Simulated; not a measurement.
# MRCISD+Q(relaxed)(8,7)/STO-3G (accuracy low, paw set gaussian, start density atoms) run of C3H11GeN (GeH2Me(NMe2))

What is the energy difference between two shapes of C3H11GeN (GeH2Me(NMe2)) at MRCISD+Q(relaxed)(8,7)/STO-3G (accuracy low, paw set gaussian, start density atoms)? 

The calculation is run with an electronic-structure code.

3 further runs of the same task are left out: 3 set aside as unsound or not needed.

## (1) The system as given

C3H11GeN: 16 atoms, total charge 0, spin state singlet. As SMILES, `[H][Ge]([H])([CH3])[N](C)C`. The shape comes from GFN2-xTB, which is rough for such elements, and wasn't checked as a minimum. This is one conformer, not always the lowest.

Bond lengths: Ge1–C4 1.985 Å, Ge1–N8 1.833 Å, N8–C9 1.445 Å, N8–C10 1.445 Å, Ge1–H2 1.505 Å, Ge1–H3 1.505 Å, C4–H5 1.085 Å, C4–H6 1.088 Å, C4–H7 1.088 Å, C9–H11 1.094 Å, C9–H12 1.090 Å, C9–H13 1.099 Å, C10–H14 1.089 Å, C10–H15 1.099 Å, C10–H16 1.094 Å. Some angles: C4–Ge1–N8 116.4°, Ge1–N8–C9 118.8°, Ge1–N8–C10 118.8°, C9–N8–C10 112.0°, Ge1–C4–H5 111.0°, Ge1–C4–H6 110.5°, Ge1–C4–H7 110.5°, H2–Ge1–C4 111.0°, H2–Ge1–N8 103.9°, H3–Ge1–C4 111.0°.

## (2) A single-point energy at MRCISD+Q(relaxed)(8,7)/STO-3G (accuracy low, paw set gaussian, start density atoms)

File in.yaml:

```yaml
basis:
  gaussian: {orbitals: STO-3G}
crystal:
  periodic: [false, false, false]
  atoms:
    - {symbol: Ge, position_ang: [0.880790, 0.771070, 0.619930]}
    - {symbol: H, position_ang: [0.874530, 0.773240, 2.124790]}
    - {symbol: H, position_ang: [2.295970, 0.769370, 0.109260]}
    - {symbol: C, position_ang: [-0.133470, 2.318760, -0.097400]}
    - {symbol: H, position_ang: [0.315930, 3.256340, 0.214490]}
    - {symbol: H, position_ang: [-1.160880, 2.298160, 0.258550]}
    - {symbol: H, position_ang: [-0.148250, 2.293360, -1.184680]}
    - {symbol: "N", position_ang: [0.249050, -0.891950, 0.177990]}
    - {symbol: C, position_ang: [0.398600, -1.355360, -1.182250]}
    - {symbol: C, position_ang: [-0.986660, -1.348020, 0.771420]}
    - {symbol: H, position_ang: [0.396760, -2.449150, -1.200940]}
    - {symbol: H, position_ang: [1.350970, -1.002480, -1.576840]}
    - {symbol: H, position_ang: [-0.406300, -1.004950, -1.843140]}
    - {symbol: H, position_ang: [-1.044710, -0.985840, 1.797170]}
    - {symbol: H, position_ang: [-1.875270, -1.000850, 0.226220]}
    - {symbol: H, position_ang: [-1.007070, -2.441710, 0.785410]}
correlation:
  method: fic_mrcisd_q_relaxed
  active_space: {window: {electrons: 8, orbitals: 7}}
accuracy: low
```

Started as:

```bash
$ dft run in.yaml --threads 1 --pin off --max-ram 3480MiB --events-out events.jsonl --progress --plain --runs-dir runs
```

What it wrote, shortened:

```text
Warning: RAYON_NUM_THREADS=1 ignored (pool sized by the plan → 1); use --threads N
Functional definition: HF
  name "HF"
[...]
620 factors; integrals over basis functions are off by at most 3.7e-5 eV
[...]
mean field -60522.31391038 eV, -2224.1540127087 hartree, gradient 1.1e-6 eV, S^2 0.000000; 0 other end points of the search recorded, 0 dependent functions left out
reference -60522.31391038 eV, -2224.1540127087 hartree; 34, 34 occupied and 15, 15 virtual orbitals, 620 factors
state -60523.90255652 eV, -2224.2123943774 hartree
contracted CI cycle   1: correlation -0.00000000 eV, -0.0000000000 hartree, residual 1.88e1 eV
contracted CI cycle   2: correlation -6.10578997 eV, -0.2243836429 hartree, residual 3.49e0 eV
contracted CI cycle   3: correlation -6.32033874 eV, -0.2322681646 hartree, residual 7.07e-1 eV
contracted CI cycle   4: correlation -6.32849183 eV, -0.2325677853 hartree, residual 2.27e-1 eV
contracted CI cycle   5: correlation -6.32931232 eV, -0.2325979376 hartree, residual 7.29e-2 eV
contracted CI cycle   6: correlation -6.32939721 eV, -0.2326010571 hartree, residual 2.01e-2 eV
contracted CI cycle   7: correlation -6.32940294 eV, -0.2326012677 hartree, residual 5.80e-3 eV
contracted CI cycle   8: correlation -6.32940340 eV, -0.2326012847 hartree, residual 1.56e-3 eV
state -60523.90255652 eV, -2224.2123943774 hartree; corrected -60530.99284949 eV, -2224.4729578380 hartree
state -60523.46357567 eV, -2224.1962621287 hartree
contracted CI cycle   1: correlation -0.00000000 eV, -0.0000000000 hartree, residual 1.99e1 eV
contracted CI cycle   2: correlation -6.47424402 eV, -0.2379240793 hartree, residual 3.66e0 eV
contracted CI cycle   3: correlation -6.70604880 eV, -0.2464427478 hartree, residual 8.68e-1 eV
contracted CI cycle   4: correlation -6.71811936 eV, -0.2468863328 hartree, residual 2.88e-1 eV
contracted CI cycle   5: correlation -6.71934118 eV, -0.2469312338 hartree, residual 9.88e-2 eV
contracted CI cycle   6: correlation -6.71949031 eV, -0.2469367144 hartree, residual 3.24e-2 eV
contracted CI cycle   7: correlation -6.71950469 eV, -0.2469372426 hartree, residual 9.25e-3 eV
contracted CI cycle   8: correlation -6.71950590 eV, -0.2469372871 hartree, residual 2.91e-3 eV
state -60523.46357567 eV, -2224.1962621287 hartree; corrected -60530.99171840 eV, -2224.4729162712 hartree
state -60523.90255652 eV, -2224.2123943774 hartree; corrected -60530.99284949 eV, -2224.4729578380 hartree
Total energy: -60530.99284949 eV, -2224.4729578380 hartree
```

Run time: 21 s. Hardware: 1 thread of Intel Xeon at 2.70GHz, shared host; peak memory 0.2 GiB.

## (3) The distorted shape, same level

File in.yaml:

```yaml
basis:
  gaussian: {orbitals: STO-3G}
crystal:
  periodic: [false, false, false]
  atoms:
    - {symbol: Ge, position_ang: [0.887917, 0.764509, 0.641742]}
    - {symbol: H, position_ang: [0.864202, 0.762803, 2.138970]}
    - {symbol: H, position_ang: [2.274466, 0.795034, 0.107105]}
    - {symbol: C, position_ang: [-0.164751, 2.297540, -0.117691]}
    - {symbol: H, position_ang: [0.362468, 3.248506, 0.231152]}
    - {symbol: H, position_ang: [-1.143461, 2.317009, 0.263015]}
    - {symbol: H, position_ang: [-0.101637, 2.290332, -1.186359]}
    - {symbol: "N", position_ang: [0.263760, -0.900636, 0.153568]}
    - {symbol: C, position_ang: [0.411659, -1.371042, -1.171062]}
    - {symbol: C, position_ang: [-0.980374, -1.370398, 0.755909]}
    - {symbol: H, position_ang: [0.400556, -2.454881, -1.189993]}
    - {symbol: H, position_ang: [1.339296, -0.982957, -1.554789]}
    - {symbol: H, position_ang: [-0.415449, -0.992756, -1.841552]}
    - {symbol: H, position_ang: [-1.060835, -0.975250, 1.800630]}
    - {symbol: H, position_ang: [-1.901859, -0.972540, 0.255457]}
    - {symbol: H, position_ang: [-0.989799, -2.438555, 0.798521]}
correlation:
  method: fic_mrcisd_q_relaxed
  active_space: {window: {electrons: 8, orbitals: 7}}
accuracy: low
```

Started as:

```bash
$ dft run in.yaml --threads 1 --pin off --max-ram 3480MiB --events-out events.jsonl --progress --plain --runs-dir runs
```

What it wrote, shortened:

```text
Warning: RAYON_NUM_THREADS=1 ignored (pool sized by the plan → 1); use --threads N
Functional definition: HF
  name "HF"
[...]
621 factors; integrals over basis functions are off by at most 3.4e-5 eV
[...]
mean field -60521.98546994 eV, -2224.1419427450 hartree, gradient 1.1e-6 eV, S^2 0.000000; 0 other end points of the search recorded, 0 dependent functions left out
reference -60521.98546994 eV, -2224.1419427450 hartree; 34, 34 occupied and 15, 15 virtual orbitals, 621 factors
state -60523.55236640 eV, -2224.1995251281 hartree
contracted CI cycle   1: correlation 0.00000000 eV, 0.0000000000 hartree, residual 1.88e1 eV
contracted CI cycle   2: correlation -6.14821996 eV, -0.2259429161 hartree, residual 3.51e0 eV
contracted CI cycle   3: correlation -6.36702549 eV, -0.2339838712 hartree, residual 7.16e-1 eV
contracted CI cycle   4: correlation -6.37540529 eV, -0.2342918229 hartree, residual 2.29e-1 eV
[...]
state -60523.14886135 eV, -2224.1846965909 hartree
contracted CI cycle   1: correlation -0.00000000 eV, -0.0000000000 hartree, residual 1.99e1 eV
contracted CI cycle   2: correlation -6.49349394 eV, -0.2386315009 hartree, residual 3.66e0 eV
contracted CI cycle   3: correlation -6.72605711 eV, -0.2471780397 hartree, residual 8.70e-1 eV
contracted CI cycle   4: correlation -6.73822462 eV, -0.2476251874 hartree, residual 2.90e-1 eV
contracted CI cycle   5: correlation -6.73946522 eV, -0.2476707786 hartree, residual 1.01e-1 eV
contracted CI cycle   6: correlation -6.73961968 eV, -0.2476764549 hartree, residual 3.36e-2 eV
contracted CI cycle   7: correlation -6.73963516 eV, -0.2476770239 hartree, residual 9.72e-3 eV
contracted CI cycle   8: correlation -6.73963649 eV, -0.2476770729 hartree, residual 3.02e-3 eV
state -60523.14886135 eV, -2224.1846965909 hartree; corrected -60530.70444963 eV, -2224.4623593388 hartree
state -60523.55236640 eV, -2224.1995251281 hartree; corrected -60530.70472028 eV, -2224.4623692848 hartree
Total energy: -60530.70472028 eV, -2224.4623692848 hartree
```

Wall time 17 s (1 thread of Intel Xeon at 2.70GHz, shared host); peak memory 0.2 GiB.

## (4) Outcome

At MRCISD+Q(relaxed)(8,7)/STO-3G (accuracy low, paw set gaussian, start density atoms):

```
                              quantity           value
             first shape: total energy  -2224.47296 Eh
         distorted shape: total energy  -2224.46237 Eh
energy change with the atoms displaced        0.288 eV
```

**Reading.** With the atoms displaced the energy rises by 0.29 eV (6.6 kcal/mol). The first shape isn't relaxed at this level, so the change isn't measured from a minimum. The minimal basis adds a large error of its own. The accuracy setting (first shape) is loose, so the last digits carry no meaning. The accuracy setting (distorted shape) is loose, so the last digits carry no meaning.
